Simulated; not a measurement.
# LiPS3: a trial structure relaxed, part 2 of 3

Where does LiPS3 go from the start given, V3AsC type (Cmcm, No. 63)?

DFT PBE, scalar-relativistic, plane waves, PAW.

## (3) Rough relaxation on the coarse mesh

Input file input.yaml:

```yaml
crystal:
  lattice:
    - [1.8304729676, -5.9338222159, 0.0]
    - [1.8304729676, 5.9338222159, 0.0]
    - [0.0, 0.0, 9.0107489625]
  atoms:
    - { symbol: Li, position: [0.244, 0.756, 0.75] }
    - { symbol: Li, position: [0.756, 0.244, 0.25] }
    - { symbol: P, position: [0.5, 0.5, 0.5] }
    - { symbol: P, position: [0.5, 0.5, 0.0] }
    - { symbol: S, position: [0.8717, 0.1283, 0.552] }
    - { symbol: S, position: [0.1283, 0.8717, 0.052] }
    - { symbol: S, position: [0.1283, 0.8717, 0.448] }
    - { symbol: S, position: [0.8717, 0.1283, 0.948] }
    - { symbol: S, position: [0.548, 0.452, 0.75] }
    - { symbol: S, position: [0.452, 0.548, 0.25] }
basis:
  ecutwfc: 420
kpoints:
  mp_grid: { grid: [6, 6, 2] }
hamiltonian:
  xc: pbe
scf:
  occupations: { method: gaussian, width: 0.1 }
  lower_state_search: "off"
output:
  forces: true
  stress: true
  eigenvalues: true
relax:
  adjacent_minimum: "off"
  f_tol: 0.04
  max_steps: 70
  cell: { stress_tol: 0.4 }
```

The run is started by

```bash
dft run input.yaml --threads 1 --pin off --max-ram 2560MiB --backend cpu --events-out ev --progress --plain --runs-dir out
```

Standard output:

```text
Warning: RAYON_NUM_THREADS=1 ignored (pool sized by the plan → 1); use --threads N
Engine: dft, aarch64-unknown-linux-gnu
Pseudopotentials: kind: paw
Pseudopotential: Li, paw, valence charge 3, recommended cutoff 420 eV (normal), Li.paw
Pseudopotential: P, paw, valence charge 5, recommended cutoff 420 eV (normal), P.paw
Pseudopotential: S, paw, valence charge 6, recommended cutoff 420 eV (normal), S.paw
Functional definition: PBE
  parameter kappa = 0.804
  parameter beta = 0.06672455060314922
  exchange = pbe_x(kappa = kappa, mu = beta*pi^2/3)
  correlation = pbe_c(beta = beta)
Crystal: 10 atoms, lattice volume = 195.744 Å³
Basis set: ecut = 420 eV, 3815 PW (Γ), exchange–correlation on 90×90×128 points (8 copies of the dense FFT grid, shifted against one another)
Bands: 36, of which v1, the nominal top of the filled ones, is band 26 counted from 1 (25 counted from 0)
Symmetry: 8 space group operations
Space group: Cmcm (ITA 63), of the structure as read, at distance tolerance 5.8e-5 Å
k-points: 26 of 72
Non-local potential: Li, projectors of the file, l = 0: 3, l = 1: 2, l = 2: 1
Non-local potential: P, projectors of the file, l = 0: 2, l = 1: 2, l = 2: 2
Non-local potential: S, projectors of the file, l = 0: 2, l = 1: 2, l = 2: 2
PAW form: soft (Blöchl's): semilocal exchange-correlation on the pseudo side does not see the compensation charge
PAW one-centre angular grid: Li, 110 points (default); XC on 64 Gauss nodes
PAW one-centre angular grid: P, 110 points (default); XC on 64 Gauss nodes
PAW one-centre angular grid: S, 110 points (default); XC on 64 Gauss nodes
Initial density: superposition of atomic densities (neutral atoms: chi_scale 0, normalization atom), corrected by the library's trained network
Initial wavefunctions: pseudopotential atomic-orbital guess
Functional: x = pbe(κ = 0.804, μ = 0.2195149727645171), c = pbe(β = 0.06672455060314922)
SCF iter   1: F=—  HF=-7333.796817 eV  |F-HF|=—  |Δ(HF+E_count)|=         —  Δρ=4.91e-3  dr2=5.27e-2  ethr=1.77e-3  ⟨swp⟩=8.7  Hψ=5205  notcnv=0  defer=20
preconditioner: auto → Kerker (q_TF=auto, 2.187 Å⁻¹)  [metal: Δε(μ)=0.021 eV  Ē_g=9.051 eV  σ=0.100 eV  W_gap=0.12  n_scr=30 (ndim 8)  ℏωp=18.4 eV  f_vac=0.000  D(μ)=7.18/eV (n_scr^D=62)]
SCF iter   2: F=—  HF=-7333.787408 eV  |F-HF|=—  |Δ(HF+E_count)|=   9.41e-3  Δρ=2.44e-3  dr2=1.71e-2  ethr=1.01e-4  ⟨swp⟩=1.7  Hψ=1312  notcnv=0  defer=27
SCF iter   3: F=—  HF=-7333.784524 eV  |F-HF|=—  |Δ(HF+E_count)|=   2.88e-3  Δρ=4.57e-4  dr2=5.83e-4  ethr=3.29e-5  ⟨swp⟩=2.8  Hψ=1532  notcnv=0  defer=27
SCF iter   4: F=—  HF=-7333.784506 eV  |F-HF|=—  |Δ(HF+E_count)|=   1.73e-5  Δρ=1.45e-4  dr2=1.45e-4  ethr=1.12e-6  ⟨swp⟩=2.3  Hψ=1233  notcnv=0  defer=27
SCF iter   5: F=—  HF=-7333.784506 eV  |F-HF|=—  |Δ(HF+E_count)|=   6.59e-7  Δρ=4.87e-5  dr2=8.92e-6  ethr=2.78e-7  ⟨swp⟩=2.6  Hψ=1346  notcnv=0  defer=27
SCF iter   6: F=—  HF=-7333.784510 eV  |F-HF|=—  |Δ(HF+E_count)|=   4.51e-6  Δρ=1.16e-5  dr2=5.15e-7  ethr=1.72e-8  ⟨swp⟩=2.5  Hψ=1488  notcnv=0  defer=27
SCF iter   7: F=-7333.784510 eV  HF=-7333.784510 eV  |F-HF|=1.39e-9  |Δ(HF+E_count)|=   1.45e-7  Δρ=3.75e-6  dr2=4.00e-8  ethr=1.92e-10  ⟨swp⟩=11.5  Hψ=4988  notcnv=0
SCF 1 converged in 7 iterations: F = -7333.784510 eV  dr2 = 4.00e-8
relax step   1: F+E_penalty+E_count = -7333.78451022 eV  Δ(F+E_penalty+E_count) = +0.000e0 eV  max|allowed force component| = 1.057e0 eV/Å  Δτ_max = 0.0000 Å  P = -6.455 GPa  Ω = 195.744 Å³  (7 SCF iters, dr2 threshold 1.00e-7 eV, accepted)
Crystal: 10 atoms, lattice volume = 179.754 Å³
Basis set: ecut = 420 eV, 3491 PW (Γ), exchange–correlation on 90×90×128 points (8 copies of the dense FFT grid, shifted against one another)
Initial density: handed on by an earlier stage of this run
Initial wavefunctions: those handed on with the density
iter 1 solved again at ethr=4.64e-4 eV; its pass at ethr=3.10e-3 eV (dr2=2.41e-1 eV) is discarded
SCF iter   1: F=—  HF=-7335.071538 eV  |F-HF|=—  |Δ(HF+E_count)|=         —  Δρ=9.60e-3  dr2=2.38e-1  ethr=4.64e-4  ⟨swp⟩=2.0  Hψ=5658  notcnv=0
preconditioner: auto → Kerker (q_TF=auto, 2.219 Å⁻¹)  [metal: Δε(μ)=0.072 eV  Ē_g=9.387 eV  σ=0.100 eV  W_gap=0.39  n_scr=30 (ndim 8)  ℏωp=19.2 eV  f_vac=0.000  D(μ)=4.22/eV (n_scr^D=26)]
SCF iter   2: F=—  HF=-7335.037721 eV  |F-HF|=—  |Δ(HF+E_count)|=   3.38e-2  Δρ=5.60e-3  dr2=1.03e-1  ethr=4.57e-4  ⟨swp⟩=1.2  Hψ=947  notcnv=0
SCF iter   3: F=—  HF=-7335.014550 eV  |F-HF|=—  |Δ(HF+E_count)|=   2.32e-2  Δρ=1.17e-3  dr2=4.22e-3  ethr=1.97e-4  ⟨swp⟩=2.2  Hψ=1412  notcnv=0
SCF iter   4: F=—  HF=-7335.014359 eV  |F-HF|=—  |Δ(HF+E_count)|=   1.91e-4  Δρ=3.25e-4  dr2=5.62e-4  ethr=8.12e-6  ⟨swp⟩=2.3  Hψ=1497  notcnv=0
SCF iter   5: F=—  HF=-7335.014517 eV  |F-HF|=—  |Δ(HF+E_count)|=   1.58e-4  Δρ=1.02e-4  dr2=2.76e-5  ethr=1.08e-6  ⟨swp⟩=2.0  Hψ=1301  notcnv=0
SCF iter   6: F=—  HF=-7335.014524 eV  |F-HF|=—  |Δ(HF+E_count)|=   6.51e-6  Δρ=2.72e-5  dr2=1.86e-6  ethr=5.31e-8  ⟨swp⟩=2.2  Hψ=1461  notcnv=0
SCF iter   7: F=-7335.014525 eV  HF=-7335.014525 eV  |F-HF|=2.69e-8  |Δ(HF+E_count)|=   1.08e-6  Δρ=6.08e-6  dr2=1.26e-7  ethr=1.92e-9  ⟨swp⟩=8.3  Hψ=4401  notcnv=0
SCF 2 converged in 7 iterations: F = -7335.014525 eV  dr2 = 1.26e-7
relax step   2: F+E_penalty+E_count = -7335.01452483 eV  Δ(F+E_penalty+E_count) = -1.230e0 eV  max|allowed force component| = 5.952e-1 eV/Å  Δτ_max = 0.1645 Å  P = -5.295 GPa  Ω = 179.754 Å³  energy of the carried Pulay correction = +7.423e-4 eV  (7 SCF iters, dr2 threshold 1.00e-6 eV, accepted)
Crystal: 10 atoms, lattice volume = 166.420 Å³
Basis set: ecut = 420 eV, 3263 PW (Γ), exchange–correlation on 90×90×128 points (8 copies of the dense FFT grid, shifted against one another)
iter 1 solved again at ethr=2.18e-4 eV; its pass at ethr=3.10e-3 eV (dr2=1.13e-1 eV) is discarded
SCF iter   1: F=—  HF=-7335.564221 eV  |F-HF|=—  |Δ(HF+E_count)|=         —  Δρ=7.64e-3  dr2=1.11e-1  ethr=2.18e-4  ⟨swp⟩=2.2  Hψ=5600  notcnv=0
preconditioner: auto → Kerker (q_TF=auto, 2.247 Å⁻¹)  [metal: Δε(μ)=0.004 eV  Ē_g=9.891 eV  σ=0.100 eV  W_gap=0.02  n_scr=30 (ndim 8)  ℏωp=19.9 eV  f_vac=0.000  D(μ)=3.00/eV (n_scr^D=10)]
SCF iter   2: F=—  HF=-7335.546518 eV  |F-HF|=—  |Δ(HF+E_count)|=   1.77e-2  Δρ=4.51e-3  dr2=4.65e-2  ethr=2.14e-4  ⟨swp⟩=1.0  Hψ=936  notcnv=0
SCF iter   3: F=—  HF=-7335.535907 eV  |F-HF|=—  |Δ(HF+E_count)|=   1.06e-2  Δρ=8.77e-4  dr2=1.68e-3  ethr=8.95e-5  ⟨swp⟩=2.3  Hψ=1372  notcnv=0
SCF iter   4: F=—  HF=-7335.536110 eV  |F-HF|=—  |Δ(HF+E_count)|=   2.03e-4  Δρ=2.43e-4  dr2=2.28e-4  ethr=3.22e-6  ⟨swp⟩=2.7  Hψ=1658  notcnv=0
SCF iter   5: F=—  HF=-7335.536125 eV  |F-HF|=—  |Δ(HF+E_count)|=   1.55e-5  Δρ=7.27e-5  dr2=1.58e-5  ethr=4.38e-7  ⟨swp⟩=2.1  Hψ=1281  notcnv=0
SCF iter   6: F=—  HF=-7335.536130 eV  |F-HF|=—  |Δ(HF+E_count)|=   4.62e-6  Δρ=2.04e-5  dr2=1.39e-6  ethr=3.04e-8  ⟨swp⟩=2.1  Hψ=1396  notcnv=0
SCF iter   7: F=-7335.536130 eV  HF=-7335.536130 eV  |F-HF|=1.46e-8  |Δ(HF+E_count)|=   5.61e-7  Δρ=4.79e-6  dr2=8.97e-8  ethr=1.92e-9  ⟨swp⟩=7.9  Hψ=4380  notcnv=0
SCF 3 converged in 7 iterations: F = -7335.536130 eV  dr2 = 8.97e-8
relax step   3: F+E_penalty+E_count = -7335.53613031 eV  Δ(F+E_penalty+E_count) = -5.216e-1 eV  max|allowed force component| = 2.923e-1 eV/Å  Δτ_max = 0.0843 Å  P = -0.162 GPa  Ω = 166.420 Å³  energy of the carried Pulay correction = +1.412e-3 eV  (7 SCF iters, dr2 threshold 1.00e-6 eV, accepted)
[... 11 lines left out ...]
relax step   4: F+E_penalty+E_count = -7335.63913183 eV  Δ(F+E_penalty+E_count) = -1.030e-1 eV  max|allowed force component| = 3.022e-1 eV/Å  Δτ_max = 0.1949 Å  P = +1.383 GPa  Ω = 162.551 Å³  energy of the carried Pulay correction = +1.615e-3 eV  (6 SCF iters, dr2 threshold 1.00e-6 eV, accepted)
[... 11 lines left out ...]
relax step   5: F+E_penalty+E_count = -7335.69321732 eV  Δ(F+E_penalty+E_count) = -5.409e-2 eV  max|allowed force component| = 1.189e-1 eV/Å  Δτ_max = 0.0616 Å  P = +0.553 GPa  Ω = 165.823 Å³  energy of the carried Pulay correction = +1.443e-3 eV  (6 SCF iters, dr2 threshold 1.00e-6 eV, accepted)
[... 10 lines left out ...]
relax step   6: F+E_penalty+E_count = -7335.70152699 eV  Δ(F+E_penalty+E_count) = -8.310e-3 eV  max|allowed force component| = 5.009e-2 eV/Å  Δτ_max = 0.0289 Å  P = +0.264 GPa  Ω = 166.115 Å³  energy of the carried Pulay correction = +1.428e-3 eV  (6 SCF iters, dr2 threshold 1.00e-6 eV, accepted)
[... 10 lines left out ...]
relax step   7: F+E_penalty+E_count = -7335.70535825 eV  Δ(F+E_penalty+E_count) = -3.831e-3 eV  max|allowed force component| = 1.364e-2 eV/Å  Δτ_max = 0.0091 Å  P = +0.098 GPa  Ω = 167.136 Å³  energy of the carried Pulay correction = +1.375e-3 eV  (5 SCF iters, dr2 threshold 1.00e-6 eV, accepted)
Basis set: ecut = 420 eV, 3265 PW (Γ), exchange–correlation on 90×90×120 points (8 copies of the dense FFT grid, shifted against one another)
Initial wavefunctions: pseudopotential atomic-orbital guess (no wavefunctions were taken with the density)
iter 1 solved again at ethr=1.02e-6 eV; its pass at ethr=3.10e-3 eV (dr2=5.28e-4 eV) is discarded
SCF iter   1: F=—  HF=-7335.704458 eV  |F-HF|=—  |Δ(HF+E_count)|=         —  Δρ=5.64e-5  dr2=1.20e-6  ethr=1.02e-6  ⟨swp⟩=3.7  Hψ=7802  notcnv=0
eigensolver tolerance schedule: the retry pair's looser diagonalisation over-reported the residual by 437.45 of it (diagonalisation noise at 0.17 of the residual, at the tolerance the schedule requests for it); recorded, not acted on — ethr = c·dr2/N_el stays at c = 1.0e-1
preconditioner: auto → Kerker (q_TF=auto, 2.246 Å⁻¹)  [metal: Δε(μ)=0.017 eV  Ē_g=9.912 eV  σ=0.100 eV  W_gap=0.10  n_scr=34 (ndim 8)  ℏωp=19.9 eV  f_vac=0.000  D(μ)=2.17/eV (n_scr^D=10)]
SCF iter   2: F=—  HF=-7335.704490 eV  |F-HF|=—  |Δ(HF+E_count)|=   3.21e-5  Δρ=3.02e-5  dr2=5.60e-7  ethr=2.32e-9  ⟨swp⟩=2.8  Hψ=1750  notcnv=0
SCF iter   3: F=—  HF=-7335.704492 eV  |F-HF|=—  |Δ(HF+E_count)|=   1.70e-6  Δρ=4.19e-6  dr2=8.47e-8  ethr=1.08e-9  ⟨swp⟩=2.4  Hψ=1439  notcnv=0
SCF iter   4: F=—  HF=-7335.704492 eV  |F-HF|=—  |Δ(HF+E_count)|=   4.46e-9  Δρ=2.11e-6  dr2=1.64e-8  ethr=1.63e-10  ⟨swp⟩=2.6  Hψ=1494  notcnv=0
SCF iter   5: F=-7335.704492 eV  HF=-7335.704492 eV  |F-HF|=2.78e-10  |Δ(HF+E_count)|=   1.87e-9  Δρ=4.98e-7  dr2=5.97e-10  ethr=1.23e-11  ⟨swp⟩=7.0  Hψ=3826  notcnv=0
SCF 8 converged in 5 iterations: F = -7335.704492 eV  dr2 = 5.97e-10
relax step   8: F+E_penalty+E_count = -7335.70449156 eV  Δ(F+E_penalty+E_count) = +8.667e-4 eV  max|allowed force component| = 1.374e-2 eV/Å  Δτ_max = 0.0000 Å  P = +0.096 GPa  Ω = 167.136 Å³  stress off target by 1.89e-1 GPa  SCF on the basis re-selected at this cell (its energy is not comparable with the rows above)  (5 SCF iters)
basis re-selected at this cell: Δ(F+E_penalty+E_count) = +8.667e-4 eV, ΔP = -0.002 GPa vs the last step (what re-selecting the basis moved, of the pressure what is left beyond the Pulay correction that the steps carried, after the strain that the cell walked since its last selection, with what the two solves' SCF thresholds leave and, on support functions, any second-order correction that the steps lacked; it is no measure of the basis error at this ecutwfc). The dense FFT grid was sized anew with the basis: this SCF ran on 45×45×60 points, the steps before it on 45×45×64, so part of this shift can come from that change (see relax.cell in the input reference). This SCF's stress stands 1.89e-1 GPa from its target on what of the cell is left free (relax.cell.stress_tol is 4.00e-1 GPa) and its largest allowed force component is 1.37e-2 eV/Å (relax.f_tol is 4.00e-2 eV/Å): within both
SCF converged after 5 iterations
Free energy (F): -7335.704492 eV
Harris-Foulkes:  -7335.704492 eV  (|F-HF|=2.78e-10)
Internal energy: -7335.693627 eV  (E = F + TS)
E sigma→0 (E₀):  -7335.699059 eV
Entropy (-TS):   -0.010865 eV (-1.086 meV/atom)
Fermi energy:    6.678575 eV
--- Per-component energies (eV) ---
  E_band       = -137.241506
  E_kinetic    = 830.690207
  E_local      = -1022.517362  (includes V_loc(G=0)·N_el)
  E_nonlocal   = 168.806556
  E_hartree    = 316.258089
  E_xc         = -729.289066
  E_vxc        = -677.183801  (∫ρ·V_xc dr)
  E_paw        = -4781.383727  (= ΣΔE_a)
  E_vpaw       = -69.553154  (= ΣTr[D̂ρ^β])
  E_aug_tail   = 0.000050  (compensation charges beyond the density's cutoff)
  E_ewald      = -2118.258373
  E_smearing   = -0.010865  (= −TS)
  E_closure    = -0.000000  (closes the sum)
  Σ components = -7335.704492   (vs F -7335.704492, Δ=0.00e0)
--- Forces (eV/Å), atoms counted from 1 ---
  atom   1  Li     0.00000000     0.00276441     0.00000000
  atom   2  Li     0.00000000    -0.00276441     0.00000000
  atom   3  P     -0.00000000     0.00000000     0.00000000
  atom   4  P     -0.00000000     0.00000000     0.00000000
  atom   5  S     -0.00000000     0.01373853    -0.01128231
  atom   6  S      0.00000000    -0.01373853    -0.01128231
  atom   7  S      0.00000000    -0.01373853     0.01128231
  atom   8  S     -0.00000000     0.01373853     0.01128231
  atom   9  S      0.00000000     0.01188814     0.00000000
  atom  10  S      0.00000000    -0.01188814     0.00000000
  max |Σ_I F_I| component: 1.39e-17 eV/Å
--- Stress (GPa, compression-positive) ---
        0.046034       0.000000       0.000000
        0.000000       0.053311       0.000000
        0.000000       0.000000       0.188718
  P = ⅓ Tr σ = 0.0960 GPa (0.960 kbar)
--- Band table (eV; the first three rows and the last of 26) ---
  k-point 0: bands = ["-39.1334", "-39.1334", "-9.8173", "-9.2350", "-6.9508", "-6.4726", "-6.4595", "-5.4609", "-2.3751", "-1.9799", "-0.5316", "2.3660", "2.5717", "2.9242", "2.9906", "3.0703", "3.3605", "3.8513", "4.9509", "5.4134", "5.4145", "5.4422", "5.6016", "6.1877", "6.4985", "6.7017", "7.2958", "7.9590", "8.4908", "10.5581", "10.6396", "10.8339", "11.1459", "11.2804", "11.2841", "11.9246"]
  k-point 1: bands = ["-39.1334", "-39.1334", "-9.5706", "-9.5706", "-6.6339", "-6.6339", "-6.0040", "-6.0040", "-2.3564", "-2.3564", "0.7768", "0.7768", "3.0740", "3.0740", "3.2051", "3.2051", "3.7400", "3.7400", "4.9841", "4.9841", "5.3099", "5.3099", "5.5213", "5.5213", "7.0107", "7.0107", "7.1348", "7.1348", "10.1732", "10.1732", "10.7462", "10.7462", "11.1792", "11.1792", "11.6323", "11.6323"]
  k-point 2: bands = ["-39.1323", "-39.1323", "-9.4651", "-8.8665", "-6.7259", "-6.2508", "-6.2165", "-5.3748", "-2.4560", "-1.8408", "-0.2817", "1.1303", "1.2671", "2.1802", "2.6548", "2.9028", "3.0756", "3.7371", "3.8097", "4.9094", "4.9722", "5.6086", "5.8123", "5.8983", "6.0758", "6.1336", "7.9339", "8.8873", "8.9149", "9.9867", "10.1588", "11.0741", "11.3300", "11.7564", "12.3177", "12.5680"]
  k-point 25: bands = ["-39.1334", "-39.1334", "-9.4641", "-9.4641", "-7.0270", "-7.0270", "-5.9819", "-5.9819", "-1.5606", "-1.5606", "1.0476", "1.0476", "2.1781", "2.1781", "3.1214", "3.1214", "3.1269", "3.1269", "5.1540", "5.1540", "5.5295", "5.5295", "5.7971", "5.7971", "7.0035", "7.0035", "7.4210", "7.4210", "10.0802", "10.0802", "10.5479", "10.5479", "10.6768", "10.6768", "11.2127", "11.2127"]
--- Relaxed structure (7 steps of the walk, 7 accepted, 1 SCFs on fresh bases) ---
  F+E_penalty+E_count = -7335.70449156 eV   max|allowed force component| = 1.374e-2 eV/Å   (the final SCF, on the basis selected at the relaxed cell)
  cell:  # Å, volume = 167.1355 Å³
    - [1.5791466259717408, -6.002793044119903, 0.0]
    - [1.5791466259717408, 6.002793044119903, 0.0]
    - [0.0, 0.0, 8.815823694548804]
  atoms:
    - { symbol: Li, position: [0.22538499634300696, 0.774615003656993, 0.75] }
    - { symbol: Li, position: [0.774615003656993, 0.22538499634300696, 0.25] }
    - { symbol: P, position: [0.5, 0.5, 0.5] }
    - { symbol: P, position: [0.5, 0.5, 4.81292810174881e-21] }
    - { symbol: S, position: [0.8694499345019598, 0.13055006549804038, 0.5455487008290929] }
    - { symbol: S, position: [0.13055006549804032, 0.86944993450196, 0.04554870082909282] }
    - { symbol: S, position: [0.13055006549804032, 0.86944993450196, 0.4544512991709071] }
    - { symbol: S, position: [0.8694499345019598, 0.13055006549804038, 0.9544512991709072] }
    - { symbol: S, position: [0.5667841850899802, 0.4332158149100198, 0.75] }
    - { symbol: S, position: [0.4332158149100198, 0.5667841850899802, 0.25] }
```

It took 97 s on 1 thread of Arm Neoverse V1, shared host; peak memory 0.53 GiB.

Relaxation path:

| step | E - E(step 1) (eV/cell) | largest force component (eV/Å) | pressure (GPa) | volume (Å³) |
| --- | --- | --- | --- | --- |
| 1 | 0.0000 | 1.0572 | -6.45 | 195.74 |
| 2 | -1.2300 | 0.5952 | -5.29 | 179.75 |
| 3 | -1.7516 | 0.2923 | -0.16 | 166.42 |
| 4 | -1.8546 | 0.3022 | 1.38 | 162.55 |
| 5 | -1.9087 | 0.1189 | 0.55 | 165.82 |
| 6 | -1.9170 | 0.0501 | 0.26 | 166.11 |
| 7 | -1.9208 | 0.0136 | 0.10 | 167.14 |
| 8 | -1.9200 | 0.0137 | 0.10 | 167.14 |

Step 1 is the start. Step 8 repeats the geometry before it on a plane-wave basis chosen anew for that cell, so its energy need not be comparable with the rows above.

Lengths and angles in the start's conventional setting:

|  | before | after | change |
| --- | --- | --- | --- |
| a (Å) | 3.661 | 3.158 | -13.7 % |
| b (Å) | 11.868 | 12.006 | +1.2 % |
| c (Å) | 9.011 | 8.816 | -2.2 % |
| volume (Å³/atom) | 19.57 | 16.71 | -14.6 % |
| shortest distance (Å) | 2.324 | 2.261 | -2.7 % |
| space group (0.01 Å) | Cmcm | Cmcm | same |

The run keeps the 8 symmetry operations of the start, so it could not have lowered the symmetry.

[end of part 2 of 3]
